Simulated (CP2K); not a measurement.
# C2H5AlCl (SMILES [CH2][Al]([CH3])[Cl]): PM3

What is the vertical doublet–quartet gap of C2H5AlCl at PM3? 

The results are computed with CP2K 2026.2.

5 further runs of the same task are left out: 5 set aside as unsound or not needed.

## 1. The system as given

The species is C2H5AlCl (9 atoms), meant as a doublet with charge 0. As SMILES, `[CH2][Al]([CH3])[Cl]`. Geometry: a GFN2-xTB relaxation, a rough one for these elements and not checked as a minimum. This is one conformer, not always the lowest.

Bond lengths: C1–Al2 1.946 Å, Al2–C3 1.992 Å, Al2–Cl4 2.036 Å, C1–H5 1.087 Å, C1–H6 1.085 Å, C3–H7 1.092 Å, C3–H8 1.095 Å, C3–H9 1.093 Å. Some angles: C1–Al2–C3 123.8°, C1–Al2–Cl4 117.5°, C3–Al2–Cl4 118.7°, Al2–C1–H5 123.5°, Al2–C1–H6 125.3°, Al2–C3–H7 112.3°, Al2–C3–H8 111.8°, Al2–C3–H9 111.9°, H5–C1–H6 111.1°, H7–C3–H8 107.6°.

## 2. The energy at PM3

molecule.pdb reads:

```
HETATM    1 C    MOL A   1      -0.726   1.661  -0.703  1.00  0.00           C
HETATM    2 Al   MOL A   1      -0.110  -0.183  -0.620  1.00  0.00          AL
HETATM    3 C    MOL A   1       0.599  -1.041   1.032  1.00  0.00           C
HETATM    4 Cl   MOL A   1      -0.200  -1.281  -2.332  1.00  0.00          CL
HETATM    5 H    MOL A   1      -1.103   2.128  -1.609  1.00  0.00           H
HETATM    6 H    MOL A   1      -0.713   2.364   0.123  1.00  0.00           H
HETATM    7 H    MOL A   1       0.078  -0.704   1.931  1.00  0.00           H
HETATM    8 H    MOL A   1       0.518  -2.132   0.991  1.00  0.00           H
HETATM    9 H    MOL A   1       1.657  -0.813   1.188  1.00  0.00           H
END
```

gas.inp reads:

```
&GLOBAL
  PROJECT_NAME gas
  RUN_TYPE ENERGY
  PRINT_LEVEL MEDIUM
&END GLOBAL

&FORCE_EVAL
  METHOD QS
  &DFT
    MULTIPLICITY 2
    UKS T
    &QS
      METHOD PM3
      EPS_DEFAULT 1.0E-10
      &SE
        &COULOMB
          CUTOFF [angstrom] 50
          RC_RANGE [angstrom] 0
        &END COULOMB
        &EXCHANGE
          CUTOFF [angstrom] 50
          RC_RANGE [angstrom] 0
        &END EXCHANGE
      &END SE
    &END QS
    &POISSON
      PERIODIC NONE
      POISSON_SOLVER ANALYTIC
    &END POISSON
    &SCF
      SCF_GUESS ATOMIC
      EPS_SCF 1.0E-07
      MAX_SCF 150
      ADDED_MOS 8
      &DIAGONALIZATION
        ALGORITHM STANDARD
      &END DIAGONALIZATION
      &MIXING
        METHOD DIRECT_P_MIXING
        ALPHA 0.4
      &END MIXING
    &END SCF
    &PRINT
      &MOMENTS
        PERIODIC F
        REFERENCE COM
        MAX_MOMENT 1
      &END MOMENTS
      &MO ON
        ENERGIES T
        OCCUPATION_NUMBERS T
        NDIGITS 6
        &EACH
          QS_SCF 0
        &END EACH
        ADD_LAST NUMERIC
      &END MO
      &HIRSHFELD OFF
      &END HIRSHFELD
    &END PRINT
  &END DFT
  &SUBSYS
    &CELL
      ABC 18.8 20.5 20.3
      PERIODIC NONE
    &END CELL
    &TOPOLOGY
      COORD_FILE_NAME molecule.pdb
      COORD_FILE_FORMAT PDB
      CONN_FILE_FORMAT OFF
      &CENTER_COORDINATES
      &END CENTER_COORDINATES
    &END TOPOLOGY
  &END SUBSYS
&END FORCE_EVAL
```

Launch:

```bash
$ OMP_NUM_THREADS=1 cp2k.psmp gas.inp > gas.out
```

The log of the run:

```text
CP2K| version string:                                       CP2K version 2026.2
[...]
 GLOBAL| Method name                                                        CP2K
[...]
 GLOBAL| Run type                                                         ENERGY
[...]
                             - Atoms:                                          9
[...]
                             - Spherical basis functions:                     21
[...]
 Number of electrons:                                                         12
[...]
     1 P_Mix/Diag. 0.40E+00    0.0     0.44396778       -20.0830443390 -2.01E+01
[...]
    79 DIIS/Diag.  0.10E-06    0.0     0.00000010       -25.0196636556 -1.92E-13
  *** SCF run converged in    79 steps ***
  Core-core repulsion energy [eV]:                           1044.24612994442759
  Core Hamiltonian energy [eV]:                             -1014.41369516608586
  Two-electron integral energy [eV]:                        -1421.30421294831285
  Electronic energy [eV]:                                   -1725.06580164024240
  Total energy [eV]:                                         -680.81967169581480
  Atomic reference energy [eV]:                               680.70805192822036
  Heat of formation [kcal/mol]:                                -2.57401319353548
[...]
 SE_DIPOLE| Moment [Debye]         -0.12292403      -1.26717323      -1.83253092
 SE_DIPOLE| Derivative [a.u.]       0.00000000       0.00000000       0.00000000
 ENERGY| Total FORCE_EVAL ( QS ) energy [hartree]            -25.019663655649708
[...]
```

Run time: 1.7 s. Hardware: 1 thread of Intel Xeon Platinum 8375C at 2.90GHz (Ice Lake), shared host; peak memory 0.18 GiB.

## 3. The quartet at the same level

molecule.pdb is that of step 2.

calc.inp reads:

```
&FORCE_EVAL
  METHOD Quickstep
  &DFT
    MULTIPLICITY 4
    UNRESTRICTED_KOHN_SHAM T
    &QS
      METHOD PM3
      EPS_DEFAULT 1.0E-10
      &SE
        &COULOMB
          CUTOFF [angstrom] 50
          RC_RANGE [angstrom] 0
        &END
        &EXCHANGE
          CUTOFF [angstrom] 50
          RC_RANGE [angstrom] 0
        &END
      &END
    &END
    &POISSON
      PERIODIC NONE
      POISSON_SOLVER ANALYTIC
    &END
    &SCF
      SCF_GUESS ATOMIC
      EPS_SCF 1.0E-07
      MAX_SCF 50
      &OT
        MINIMIZER DIIS
        PRECONDITIONER FULL_ALL
      &END
      &OUTER_SCF
        EPS_SCF 1.0E-07
        MAX_SCF 10
      &END
    &END
    &PRINT
      &MOMENTS
        PERIODIC F
        REFERENCE COM
        MAX_MOMENT 1
      &END
      &MO_CUBES
        NLUMO 1
        NHOMO -1
        WRITE_CUBE F
      &END
      &HIRSHFELD OFF
      &END
    &END
  &END
  &SUBSYS
    &CELL
      ABC 18.8 20.5 20.3
      PERIODIC NONE
    &END
    &TOPOLOGY
      COORD_FILE_NAME molecule.pdb
      COORD_FILE_FORMAT PDB
      CONN_FILE_FORMAT OFF
      &CENTER_COORDINATES
      &END
    &END
  &END
&END
&GLOBAL
  PROJECT_NAME calc
  RUN_TYPE ENERGY
  PRINT_LEVEL MEDIUM
&END
```

Launch:

```bash
$ OMP_NUM_THREADS=1 cp2k.psmp -i calc.inp -o calc.out
```

The log of the run:

```text
CP2K| version string:                                       CP2K version 2026.2
[...]
 GLOBAL| Method name                                                        CP2K
[...]
 GLOBAL| Run type                                                         ENERGY
[...]
                             - Atoms:                                          9
[...]
                             - Spherical basis functions:                     21
[...]
 Number of electrons:                                                         13
[...]
     1 OT DIIS     0.15E+00    0.0     0.23135563       -20.4670559895 -2.05E+01
[...]
    46 OT DIIS     0.15E+00    0.0     0.00000004       -24.9353633148  2.54E-11
  *** SCF run converged in    46 steps ***
  Core-core repulsion energy [eV]:                           1044.24612994442759
  Core Hamiltonian energy [eV]:                             -1012.44980531641932
  Two-electron integral energy [eV]:                        -1420.64413477828907
  Electronic energy [eV]:                                   -1722.77187270556374
  Total energy [eV]:                                         -678.52574276113626
  Atomic reference energy [eV]:                               680.70805192822036
  Heat of formation [kcal/mol]:                                50.32524891879257
[...]
 SE_DIPOLE| Moment [Debye]         -0.39856348      -1.33260016      -4.75885246
 SE_DIPOLE| Derivative [a.u.]       0.00000000       0.00000000       0.00000000
 *** WARNING in qs_scf_post_se.F:140 :: Printing of MO cube files not ***
 *** implemented for Semi-Empirical method.                           ***
 ENERGY| Total FORCE_EVAL ( QS ) energy [hartree]            -24.935363314778741
[...]
```

Wall time 3.9 s (1 thread of Intel Xeon Platinum 8375C at 2.90GHz (Ice Lake), shared host); peak memory 0.18 GiB.

## 4. Summary of results

At PM3:

| quantity | value |
| --- | --- |
| doublet: total energy | -25.01966 Eh |
| doublet: dipole moment | 2.23 D |
| doublet: HOMO energy (highest over α and β) | -10.03 eV |
| doublet: LUMO energy (lowest over α and β) | -2.47 eV |
| doublet: heat of formation | -2.6 kcal/mol |
| quartet: total energy | -24.93536 Eh |
| quartet: dipole moment | 4.96 D |
| quartet: heat of formation | 50.3 kcal/mol |
| vertical energy of the quartet above the doublet | 2.294 eV |

In words: At this shape the quartet lies 2.29 eV (53 kcal/mol) above the doublet.
